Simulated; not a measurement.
# TaSi2Ge3: a trial structure relaxed, part 2 of 4

Where does this trial cell of TaSi2Ge3 go when cell and atoms are let free?

DFT PBE, scalar-relativistic, plane waves, PAW. Earlier steps stand in the parts before.

## (3) Coarse relaxation

Input file input.yaml:

```yaml
crystal:
  lattice:
    - [3.97567139, 0.0, 0.0]
    - [-1.98783569, 3.44303242, 0.0]
    - [0.0, 0.0, 8.06585708]
  atoms:
    - { symbol: Ta, position: [0.0, 0.0, 0.5] }
    - { symbol: Si, position: [0.33333333, 0.66666667, 0.0] }
    - { symbol: Si, position: [0.66666667, 0.33333333, 0.0] }
    - { symbol: Ge, position: [0.0, 0.0, 0.70284541] }
    - { symbol: Ge, position: [0.0, 0.0, 0.29715459] }
    - { symbol: Ge, position: [0.0, 0.0, 0.0] }
basis:
  ecutwfc: 420
kpoints:
  mp_grid: { grid: [6, 6, 2] }
hamiltonian:
  xc: pbe
scf:
  occupations: { method: gaussian, width: 0.1 }
  lower_state_search: "off"
output:
  forces: true
  stress: true
  eigenvalues: true
relax:
  adjacent_minimum: "off"
  f_tol: 0.04
  max_steps: 70
  cell: { stress_tol: 0.4 }
```

The run is started by

```sh
$ dft run input.yaml --threads 1 --pin off --max-ram 2560MiB --backend cpu --events-out ev --progress --plain --runs-dir out
```

What it wrote:

```text
Warning: RAYON_NUM_THREADS=1 ignored (pool sized by the plan → 1); use --threads N
Engine: dft, aarch64-unknown-linux-gnu
Pseudopotentials: kind: paw
Pseudopotential: Ta, paw, valence charge 13, recommended cutoff 420 eV (normal), Ta.paw
Pseudopotential: Si, paw, valence charge 4, recommended cutoff 420 eV (normal), Si.paw
Pseudopotential: Ge, paw, valence charge 14, recommended cutoff 420 eV (normal), Ge.paw
Functional definition: PBE
  parameter kappa = 0.804
  parameter beta = 0.06672455060314922
  exchange = pbe_x(kappa = kappa, mu = beta*pi^2/3)
  correlation = pbe_c(beta = beta)
Crystal: 6 atoms, lattice volume = 110.408 Å³
Basis set: ecut = 420 eV, 2163 PW (Γ), exchange–correlation on 54×54×108 points (8 copies of the dense FFT grid, shifted against one another)
Bands: 38, of which v1, the nominal top of the filled ones, is band 32 counted from 1 (31 counted from 0)
Symmetry: 24 space group operations
Space group: P6/mmm (ITA 191), of the structure as read, at distance tolerance 4.8e-5 Å
k-points: 14 of 72
Non-local potential: Ta, projectors of the file, l = 0: 3, l = 1: 2, l = 2: 2, l = 3: 1
Non-local potential: Si, projectors of the file, l = 0: 2, l = 1: 2, l = 2: 2
Non-local potential: Ge, projectors of the file, l = 0: 2, l = 1: 2, l = 2: 3, l = 3: 1
PAW form: soft (Blöchl's): semilocal exchange-correlation on the pseudo side does not see the compensation charge
PAW one-centre angular grid: Ta, 590 points (default); XC on 64 Gauss nodes
PAW one-centre angular grid: Si, 110 points (default); XC on 64 Gauss nodes
PAW one-centre angular grid: Ge, 590 points (default); XC on 64 Gauss nodes
Initial density: superposition of atomic densities (neutral atoms: chi_scale 0, normalization atom), corrected by the library's trained network
Initial wavefunctions: pseudopotential atomic-orbital guess
Functional: x = pbe(κ = 0.804, μ = 0.2195149727645171), c = pbe(β = 0.06672455060314922)
SCF iter   1: F=—  HF=-24053.590738 eV  |F-HF|=—  |Δ(HF+E_count)|=         —  Δρ=2.71e-2  dr2=3.05e0  ethr=1.77e-3  ⟨swp⟩=7.6  Hψ=2495  notcnv=0
preconditioner: auto → Kerker (q_TF=auto, 2.485 Å⁻¹)  [metal: Δε(μ)=0.089 eV  Ē_g=7.391 eV  σ=0.100 eV  W_gap=0.46  n_scr=36 (ndim 8)  ℏωp=17.7 eV  f_vac=0.000  D(μ)=4.31/eV (n_scr^D=36)]
SCF iter   2: F=—  HF=-24053.285348 eV  |F-HF|=—  |Δ(HF+E_count)|=   3.05e-1  Δρ=1.26e-2  dr2=4.06e-1  ethr=1.77e-3  ⟨swp⟩=2.7  Hψ=781  notcnv=0  defer=8
preconditioner: auto → Resta (q_TF=auto, 2.485 Å⁻¹)  ε∞=6.9  [insulator: Δε(μ)=0.116 eV  Ē_g=7.276 eV  σ=0.100 eV  W_gap=0.59  n_scr=36 (ndim 8)  ℏωp=17.7 eV  f_vac=0.000  D(μ)=4.29/eV (n_scr^D=36)  ε∞_Penn≈6.9]
SCF iter   3: F=—  HF=-24053.243720 eV  |F-HF|=—  |Δ(HF+E_count)|=   4.16e-2  Δρ=5.33e-3  dr2=4.16e-2  ethr=6.45e-4  ⟨swp⟩=2.1  Hψ=676  notcnv=0  defer=9
SCF iter   4: F=—  HF=-24053.240944 eV  |F-HF|=—  |Δ(HF+E_count)|=   2.78e-3  Δρ=2.34e-3  dr2=1.39e-2  ethr=6.61e-5  ⟨swp⟩=2.2  Hψ=915  notcnv=0  defer=9
SCF iter   5: F=—  HF=-24053.238128 eV  |F-HF|=—  |Δ(HF+E_count)|=   2.82e-3  Δρ=8.23e-4  dr2=2.22e-3  ethr=2.21e-5  ⟨swp⟩=2.0  Hψ=895  notcnv=0  defer=9
SCF iter   6: F=—  HF=-24053.238049 eV  |F-HF|=—  |Δ(HF+E_count)|=   7.93e-5  Δρ=3.09e-4  dr2=1.73e-4  ethr=3.52e-6  ⟨swp⟩=1.5  Hψ=532  notcnv=0  defer=9
SCF iter   7: F=—  HF=-24053.238059 eV  |F-HF|=—  |Δ(HF+E_count)|=   1.01e-5  Δρ=6.35e-5  dr2=5.67e-6  ethr=2.75e-7  ⟨swp⟩=2.1  Hψ=640  notcnv=0  defer=9
SCF iter   8: F=—  HF=-24053.238096 eV  |F-HF|=—  |Δ(HF+E_count)|=   3.65e-5  Δρ=2.10e-5  dr2=2.48e-6  ethr=8.99e-9  ⟨swp⟩=2.0  Hψ=948  notcnv=0  defer=9
SCF iter   9: F=-24053.238095 eV  HF=-24053.238096 eV  |F-HF|=5.47e-8  |Δ(HF+E_count)|=   1.02e-7  Δρ=4.51e-6  dr2=1.64e-8  ethr=1.59e-10  ⟨swp⟩=7.9  Hψ=2253  notcnv=0
SCF 1 converged in 9 iterations: F = -24053.238095 eV  dr2 = 1.64e-8
relax step   1: F+E_penalty+E_count = -24053.23809546 eV  Δ(F+E_penalty+E_count) = +0.000e0 eV  max|allowed force component| = 4.974e1 eV/Å  Δτ_max = 0.0000 Å  P = +101.592 GPa  Ω = 110.408 Å³  (9 SCF iters, dr2 threshold 1.00e-7 eV, accepted)
Crystal: 6 atoms, lattice volume = 115.113 Å³
Basis set: ecut = 420 eV, 2271 PW (Γ), exchange–correlation on 54×54×108 points (8 copies of the dense FFT grid, shifted against one another)
Initial density: handed on by an earlier stage of this run
Initial wavefunctions: those handed on with the density
SCF iter   1: F=—  HF=-24070.630339 eV  |F-HF|=—  |Δ(HF+E_count)|=         —  Δρ=3.63e-2  dr2=5.26e0  ethr=3.10e-3  ⟨swp⟩=7.7  Hψ=2227  notcnv=0
preconditioner: auto → Kerker (q_TF=auto, 2.468 Å⁻¹)  [metal: Δε(μ)=0.049 eV  Ē_g=7.376 eV  σ=0.100 eV  W_gap=0.27  n_scr=36 (ndim 8)  ℏωp=17.3 eV  f_vac=0.000  D(μ)=2.73/eV (n_scr^D=22)]
SCF iter   2: F=—  HF=-24069.953266 eV  |F-HF|=—  |Δ(HF+E_count)|=   6.77e-1  Δρ=1.27e-2  dr2=5.33e-1  ethr=3.10e-3  ⟨swp⟩=3.0  Hψ=855  notcnv=0  defer=13
SCF iter   3: F=—  HF=-24069.893168 eV  |F-HF|=—  |Δ(HF+E_count)|=   6.01e-2  Δρ=3.47e-3  dr2=1.75e-2  ethr=8.45e-4  ⟨swp⟩=2.2  Hψ=694  notcnv=0  defer=15
SCF iter   4: F=—  HF=-24069.894512 eV  |F-HF|=—  |Δ(HF+E_count)|=   1.34e-3  Δρ=1.21e-3  dr2=3.89e-3  ethr=2.78e-5  ⟨swp⟩=2.1  Hψ=1014  notcnv=0  defer=15
SCF iter   5: F=—  HF=-24069.893971 eV  |F-HF|=—  |Δ(HF+E_count)|=   5.41e-4  Δρ=4.96e-4  dr2=6.95e-4  ethr=6.18e-6  ⟨swp⟩=2.0  Hψ=850  notcnv=0  defer=15
SCF iter   6: F=—  HF=-24069.893933 eV  |F-HF|=—  |Δ(HF+E_count)|=   3.84e-5  Δρ=2.81e-4  dr2=1.81e-4  ethr=1.10e-6  ⟨swp⟩=2.0  Hψ=888  notcnv=0  defer=15
SCF iter   7: F=—  HF=-24069.893925 eV  |F-HF|=—  |Δ(HF+E_count)|=   7.27e-6  Δρ=7.33e-5  dr2=1.39e-5  ethr=2.88e-7  ⟨swp⟩=2.7  Hψ=916  notcnv=0  defer=15
SCF iter   8: F=—  HF=-24069.893927 eV  |F-HF|=—  |Δ(HF+E_count)|=   1.41e-6  Δρ=1.78e-5  dr2=5.69e-7  ethr=9.52e-10  ⟨swp⟩=8.5  Hψ=2767  notcnv=0
SCF iter   9: F=-24069.893926 eV  HF=-24069.893927 eV  |F-HF|=2.15e-7  |Δ(HF+E_count)|=   1.72e-7  Δρ=9.56e-6  dr2=1.44e-7  ethr=9.03e-10  ⟨swp⟩=4.7  Hψ=2015  notcnv=0
SCF 2 converged in 9 iterations: F = -24069.893926 eV  dr2 = 1.44e-7
relax step   2: F+E_penalty+E_count = -24069.89392649 eV  Δ(F+E_penalty+E_count) = -1.666e1 eV  max|allowed force component| = 1.619e1 eV/Å  Δτ_max = 0.1931 Å  P = +56.402 GPa  Ω = 115.113 Å³  energy of the carried Pulay correction = -1.934e-3 eV  (9 SCF iters, dr2 threshold 6.00e-7 eV, accepted)
Crystal: 6 atoms, lattice volume = 124.405 Å³
Basis set: ecut = 420 eV, 2429 PW (Γ), exchange–correlation on 54×54×108 points (8 copies of the dense FFT grid, shifted against one another)
iter 1 solved again at ethr=2.03e-3 eV; its pass at ethr=3.10e-3 eV (dr2=1.28e0 eV) is discarded
SCF iter   1: F=—  HF=-24075.254626 eV  |F-HF|=—  |Δ(HF+E_count)|=         —  Δρ=1.65e-2  dr2=1.27e0  ethr=2.03e-3  ⟨swp⟩=1.0  Hψ=2735  notcnv=0
preconditioner: auto → Kerker (q_TF=auto, 2.436 Å⁻¹)  [metal: Δε(μ)=0.104 eV  Ē_g=6.889 eV  σ=0.100 eV  W_gap=0.48  n_scr=36 (ndim 8)  ℏωp=16.6 eV  f_vac=0.000  D(μ)=3.40/eV (n_scr^D=24)]
SCF iter   2: F=—  HF=-24075.108354 eV  |F-HF|=—  |Δ(HF+E_count)|=   1.46e-1  Δρ=5.21e-3  dr2=5.85e-2  ethr=2.02e-3  ⟨swp⟩=2.2  Hψ=676  notcnv=0
SCF iter   3: F=—  HF=-24075.096135 eV  |F-HF|=—  |Δ(HF+E_count)|=   1.22e-2  Δρ=2.35e-3  dr2=1.29e-2  ethr=9.28e-5  ⟨swp⟩=2.0  Hψ=651  notcnv=0
SCF iter   4: F=—  HF=-24075.093780 eV  |F-HF|=—  |Δ(HF+E_count)|=   2.36e-3  Δρ=7.53e-4  dr2=1.52e-3  ethr=2.05e-5  ⟨swp⟩=2.8  Hψ=970  notcnv=0  defer=1
SCF iter   5: F=—  HF=-24075.093411 eV  |F-HF|=—  |Δ(HF+E_count)|=   3.69e-4  Δρ=3.65e-4  dr2=3.79e-4  ethr=2.42e-6  ⟨swp⟩=2.0  Hψ=892  notcnv=0  defer=1
SCF iter   6: F=—  HF=-24075.093332 eV  |F-HF|=—  |Δ(HF+E_count)|=   7.93e-5  Δρ=9.83e-5  dr2=1.70e-5  ethr=6.02e-7  ⟨swp⟩=2.0  Hψ=901  notcnv=0  defer=1
SCF iter   7: F=—  HF=-24075.093338 eV  |F-HF|=—  |Δ(HF+E_count)|=   6.25e-6  Δρ=2.81e-5  dr2=2.94e-6  ethr=2.70e-8  ⟨swp⟩=2.0  Hψ=683  notcnv=0  defer=1
SCF iter   8: F=-24075.093338 eV  HF=-24075.093338 eV  |F-HF|=1.07e-7  |Δ(HF+E_count)|=   2.35e-7  Δρ=9.68e-6  dr2=2.04e-7  ethr=9.52e-10  ⟨swp⟩=7.9  Hψ=2254  notcnv=0
SCF 3 converged in 8 iterations: F = -24075.093338 eV  dr2 = 2.04e-7
relax step   3: F+E_penalty+E_count = -24075.09333807 eV  Δ(F+E_penalty+E_count) = -5.199e0 eV  max|allowed force component| = 7.774e0 eV/Å  Δτ_max = 0.0561 Å  P = +33.406 GPa  Ω = 124.405 Å³  energy of the carried Pulay correction = -5.528e-3 eV  (8 SCF iters, dr2 threshold 6.00e-7 eV, accepted)
[... from here on, the SCF cycles and remarks between the steps are left out ...]
relax step   4: F+E_penalty+E_count = -24077.89140407 eV  Δ(F+E_penalty+E_count) = -2.798e0 eV  max|allowed force component| = 2.908e0 eV/Å  Δτ_max = 0.0499 Å  P = +17.825 GPa  Ω = 134.854 Å³  energy of the carried Pulay correction = -9.246e-3 eV  (8 SCF iters, dr2 threshold 6.00e-7 eV, accepted)
relax step   5: F+E_penalty+E_count = -24079.13316940 eV  Δ(F+E_penalty+E_count) = -1.242e0 eV  max|allowed force component| = 7.840e-1 eV/Å  Δτ_max = 0.0249 Å  P = +5.959 GPa  Ω = 148.818 Å³  energy of the carried Pulay correction = -1.375e-2 eV  (8 SCF iters, dr2 threshold 6.00e-7 eV, accepted)
relax step   6: F+E_penalty+E_count = -24079.34943460 eV  Δ(F+E_penalty+E_count) = -2.163e-1 eV  max|allowed force component| = 1.509e-1 eV/Å  Δτ_max = 0.0063 Å  P = +1.159 GPa  Ω = 156.699 Å³  energy of the carried Pulay correction = -1.609e-2 eV  (7 SCF iters, dr2 threshold 6.00e-7 eV, accepted)
relax step   7: F+E_penalty+E_count = -24079.36028038 eV  Δ(F+E_penalty+E_count) = -1.085e-2 eV  max|allowed force component| = 1.553e-2 eV/Å  Δτ_max = 0.0010 Å  P = +0.078 GPa  Ω = 158.573 Å³  energy of the carried Pulay correction = -1.663e-2 eV  (6 SCF iters, dr2 threshold 6.00e-7 eV, accepted)
relax step   8: F+E_penalty+E_count = -24079.54736018 eV  Δ(F+E_penalty+E_count) = -1.871e-1 eV  max|allowed force component| = 1.213e-2 eV/Å  Δτ_max = 0.0000 Å  P = +1.774 GPa  Ω = 158.573 Å³  stress off target by 3.71e0 GPa  SCF on the basis re-selected at this cell (its energy is not comparable with the rows above)  (9 SCF iters)
relax step   9: F+E_penalty+E_count = -24079.57810046 eV  Δ(F+E_penalty+E_count) = -3.074e-2 eV  max|allowed force component| = 8.894e-2 eV/Å  Δτ_max = 0.0036 Å  P = +0.478 GPa  Ω = 161.808 Å³  energy of the carried Pulay correction = -5.394e-4 eV  (6 SCF iters, dr2 threshold 6.00e-7 eV, accepted)
relax step  10: F+E_penalty+E_count = -24079.58199988 eV  Δ(F+E_penalty+E_count) = -3.899e-3 eV  max|allowed force component| = 3.499e-2 eV/Å  Δτ_max = 0.0131 Å  P = -0.035 GPa  Ω = 163.434 Å³  energy of the carried Pulay correction = -8.511e-4 eV  (6 SCF iters, dr2 threshold 6.00e-7 eV, accepted)
iter 1 solved again at ethr=1.78e-7 eV; its pass at ethr=3.10e-3 eV (dr2=1.12e-4 eV) is discarded
SCF iter   1: F=—  HF=-24079.567935 eV  |F-HF|=—  |Δ(HF+E_count)|=         —  Δρ=7.10e-4  dr2=4.02e-5  ethr=1.78e-7  ⟨swp⟩=3.1  Hψ=3489  notcnv=0
preconditioner: auto → Resta (q_TF=auto, 2.328 Å⁻¹)  ε∞=7.3  [insulator: Δε(μ)=0.134 eV  Ē_g=5.776 eV  σ=0.100 eV  W_gap=0.65  n_scr=36 (ndim 8)  ℏωp=14.5 eV  f_vac=0.000  D(μ)=3.09/eV (n_scr^D=22)  ε∞_Penn≈7.3]
SCF iter   2: F=—  HF=-24079.579210 eV  |F-HF|=—  |Δ(HF+E_count)|=   1.13e-2  Δρ=3.58e-4  dr2=5.73e-6  ethr=6.39e-8  ⟨swp⟩=2.6  Hψ=707  notcnv=0
SCF iter   3: F=—  HF=-24079.582194 eV  |F-HF|=—  |Δ(HF+E_count)|=   2.98e-3  Δρ=1.46e-4  dr2=2.46e-6  ethr=9.09e-9  ⟨swp⟩=2.0  Hψ=683  notcnv=0
SCF iter   4: F=—  HF=-24079.582762 eV  |F-HF|=—  |Δ(HF+E_count)|=   5.68e-4  Δρ=7.03e-6  dr2=1.68e-7  ethr=3.91e-9  ⟨swp⟩=2.0  Hψ=665  notcnv=0
SCF iter   5: F=—  HF=-24079.582763 eV  |F-HF|=—  |Δ(HF+E_count)|=   4.15e-7  Δρ=3.97e-6  dr2=5.54e-8  ethr=2.66e-10  ⟨swp⟩=2.0  Hψ=915  notcnv=0
SCF iter   6: F=—  HF=-24079.582763 eV  |F-HF|=—  |Δ(HF+E_count)|=   7.74e-9  Δρ=1.37e-6  dr2=9.64e-9  ethr=8.80e-11  ⟨swp⟩=2.0  Hψ=911  notcnv=0
SCF iter   7: F=-24079.582763 eV  HF=-24079.582763 eV  |F-HF|=2.91e-11  |Δ(HF+E_count)|=   2.30e-9  Δρ=2.07e-7  dr2=1.13e-10  ethr=6.10e-12  ⟨swp⟩=4.6  Hψ=1675  notcnv=0
SCF 11 converged in 7 iterations: F = -24079.582763 eV  dr2 = 1.13e-10
relax step  11: F+E_penalty+E_count = -24079.58276269 eV  Δ(F+E_penalty+E_count) = -7.628e-4 eV  max|allowed force component| = 3.509e-2 eV/Å  Δτ_max = 0.0000 Å  P = -0.041 GPa  Ω = 163.434 Å³  stress off target by 5.79e-2 GPa  SCF on the basis re-selected at this cell (its energy is not comparable with the rows above)  (7 SCF iters)
basis re-selected at this cell: Δ(F+E_penalty+E_count) = -7.628e-4 eV, ΔP = -0.006 GPa vs the last step (what re-selecting the basis moved, of the pressure what is left beyond the Pulay correction that the steps carried, after the strain that the cell walked since its last selection, with what the two solves' SCF thresholds leave and, on support functions, any second-order correction that the steps lacked; it is no measure of the basis error at this ecutwfc). This SCF's stress stands 5.79e-2 GPa from its target on what of the cell is left free (relax.cell.stress_tol is 4.00e-1 GPa) and its largest allowed force component is 3.51e-2 eV/Å (relax.f_tol is 4.00e-2 eV/Å): within both
SCF converged after 7 iterations
Free energy (F): -24079.582763 eV
Harris-Foulkes:  -24079.582763 eV  (|F-HF|=2.91e-11)
Internal energy: -24079.567243 eV  (E = F + TS)
E sigma→0 (E₀):  -24079.575003 eV
Entropy (-TS):   -0.015520 eV (-2.587 meV/atom)
Fermi energy:    6.276785 eV
--- Per-component energies (eV) ---
  E_band       = -806.975144
  E_kinetic    = 770.612817
  E_local      = -9846.224263  (includes V_loc(G=0)·N_el)
  E_nonlocal   = 1314.926582
  E_hartree    = 4237.573577
  E_xc         = -549.268480
  E_vxc        = -482.426769  (∫ρ·V_xc dr)
  E_paw        = -15471.619966  (= ΣΔE_a)
  E_vpaw       = -1039.011395  (= ΣTr[D̂ρ^β])
  E_aug_tail   = 0.001012  (compensation charges beyond the density's cutoff)
  E_ewald      = -4535.568521
  E_smearing   = -0.015520  (= −TS)
  E_closure    = 0.000000  (closes the sum)
  Σ components = -24079.582763   (vs F -24079.582763, Δ=0.00e0)
--- Forces (eV/Å), atoms counted from 1 ---
  atom   1  Ta     0.00000000     0.00000000     0.00000000
  atom   2  Si    -0.00000000    -0.00000000    -0.00000000
  atom   3  Si     0.00000000     0.00000000     0.00000000
  atom   4  Ge     0.00000000    -0.00000000     0.03508927
  atom   5  Ge    -0.00000000     0.00000000    -0.03508927
  atom   6  Ge    -0.00000000     0.00000000     0.00000000
  max |Σ_I F_I| component: 4.63e-18 eV/Å
--- Stress (GPa, compression-positive) ---
       -0.031852       0.000000      -0.000000
        0.000000      -0.031852       0.000000
       -0.000000       0.000000      -0.057934
  P = ⅓ Tr σ = -0.0405 GPa (-0.405 kbar)
--- Band table (eV; the first three rows and the last of 14) ---
  k-point 0: bands = ["-62.1656", "-28.8154", "-28.8154", "-28.2993", "-19.0402", "-19.0402", "-18.9935", "-18.9533", "-18.9533", "-18.1216", "-18.1216", "-18.1216", "-18.1216", "-18.1168", "-18.0966", "-18.0923", "-18.0923", "-18.0918", "-18.0918", "-7.5713", "-2.2937", "-1.8940", "2.3177", "2.3876", "2.3876", "2.4446", "2.8992", "2.8992", "3.9557", "4.3054", "5.4144", "6.0820", "6.0820", "6.8303", "6.8303", "7.0092", "8.4318", "8.4318"]
  k-point 1: bands = ["-62.1656", "-28.8154", "-28.8154", "-28.2993", "-19.0402", "-19.0402", "-18.9930", "-18.9533", "-18.9533", "-18.1293", "-18.1216", "-18.1216", "-18.1215", "-18.1215", "-18.0945", "-18.0945", "-18.0896", "-18.0896", "-18.0846", "-7.5694", "-2.6870", "-1.1501", "1.2123", "2.3839", "2.3839", "2.6961", "2.8992", "2.8992", "3.9557", "4.5125", "6.2158", "6.2158", "6.4439", "6.8294", "6.8294", "7.1148", "7.8207", "7.8207"]
  k-point 2: bands = ["-62.1656", "-28.8175", "-28.8160", "-28.2990", "-19.0404", "-19.0388", "-18.9923", "-18.9537", "-18.9534", "-18.1216", "-18.1216", "-18.1212", "-18.1212", "-18.1166", "-18.0964", "-18.0924", "-18.0923", "-18.0920", "-18.0919", "-7.2923", "-2.1380", "-1.8542", "-0.2695", "1.2025", "1.7270", "2.6182", "4.1071", "4.6211", "4.9047", "5.2883", "5.6058", "5.9774", "6.5773", "6.6601", "6.8524", "6.9999", "7.7481", "8.2643"]
  k-point 13: bands = ["-62.1654", "-28.8215", "-28.8215", "-28.2982", "-19.0376", "-19.0376", "-18.9879", "-18.9544", "-18.9544", "-18.1285", "-18.1207", "-18.1207", "-18.1206", "-18.1206", "-18.0950", "-18.0950", "-18.0901", "-18.0901", "-18.0834", "-4.9984", "-3.5938", "-3.5938", "-1.9495", "-0.1919", "2.5521", "4.0016", "4.0016", "5.0058", "5.0058", "5.5638", "6.3517", "6.3517", "6.4295", "6.4295", "7.5092", "7.9617", "7.9617", "8.2022"]
--- Relaxed structure (9 steps of the walk, 9 accepted, 2 SCFs on fresh bases) ---
  F+E_penalty+E_count = -24079.58276269 eV   max|allowed force component| = 3.509e-2 eV/Å   (the final SCF, on the basis selected at the relaxed cell)
  cell:  # Å, volume = 163.4344 Å³
    - [4.339546804851448, -3.1509628106493144e-9, 0.0]
    - [-2.1697733996969104, 3.7581577754884274, 0.0]
    - [0.0, 0.0, 10.02129864754613]
  atoms:
    - { symbol: Ta, position: [-4.7314161976450915e-35, 4.412567014735444e-36, 0.5000000000000001] }
    - { symbol: Si, position: [0.3333333333333334, 0.6666666666666667, -7.168998321241463e-20] }
    - { symbol: Si, position: [0.6666666666666667, 0.33333333333333337, -7.168998321241463e-20] }
    - { symbol: Ge, position: [-1.924277994433304e-34, -4.0635676130034597e-35, 0.7418475737798388] }
    - { symbol: Ge, position: [-9.652589047059851e-36, 9.935255860753035e-35, 0.25815242622016155] }
    - { symbol: Ge, position: [-1.2192510377568876e-35, -2.4129519017236497e-34, -7.168998321241463e-20] }
```

It took 50 s on 1 thread of Arm Neoverse V2, shared host; peak memory 0.44 GiB.

The steps of the relaxation:

| step | energy from step 1 (eV/cell) | largest force component (eV/Å) | pressure (GPa) | volume (Å³) |
| --- | --- | --- | --- | --- |
| 1 | 0.0000 | 49.7442 | 101.59 | 110.41 |
| 2 | -16.6558 | 16.1878 | 56.40 | 115.11 |
| 3 | -21.8552 | 7.7737 | 33.41 | 124.41 |
| 4 | -24.6533 | 2.9081 | 17.82 | 134.85 |
| 5 | -25.8951 | 0.7840 | 5.96 | 148.82 |
| 6 | -26.1113 | 0.1509 | 1.16 | 156.70 |
| 7 | -26.1222 | 0.0155 | 0.08 | 158.57 |
| 8 | -26.3093 | 0.0121 | 1.77 | 158.57 |
| 9 | -26.3400 | 0.0889 | 0.48 | 161.81 |
| 10 | -26.3439 | 0.0350 | -0.03 | 163.43 |
| 11 | -26.3447 | 0.0351 | -0.04 | 163.43 |

Step 1 is the start. Steps 8, 11 each repeat the geometry before them on a plane-wave basis chosen anew, so the energy can jump there without any move.

|  | before | after | change |
| --- | --- | --- | --- |
| a (Å) | 3.976 | 4.340 | +9.2 % |
| b (Å) | 3.976 | 4.340 | +9.2 % |
| c (Å) | 8.066 | 10.021 | +24.2 % |
| volume (Å³/atom) | 18.40 | 27.24 | +48.0 % |
| shortest distance (Å) | 1.636 | 2.424 | +48.1 % |
| space group (0.01 Å) | P6/mmm | P6/mmm | same |

Forces and stress were held to the start's 24 operations: a distortion of lower symmetry was not tested.

(Part 2 of 4 ends here.)
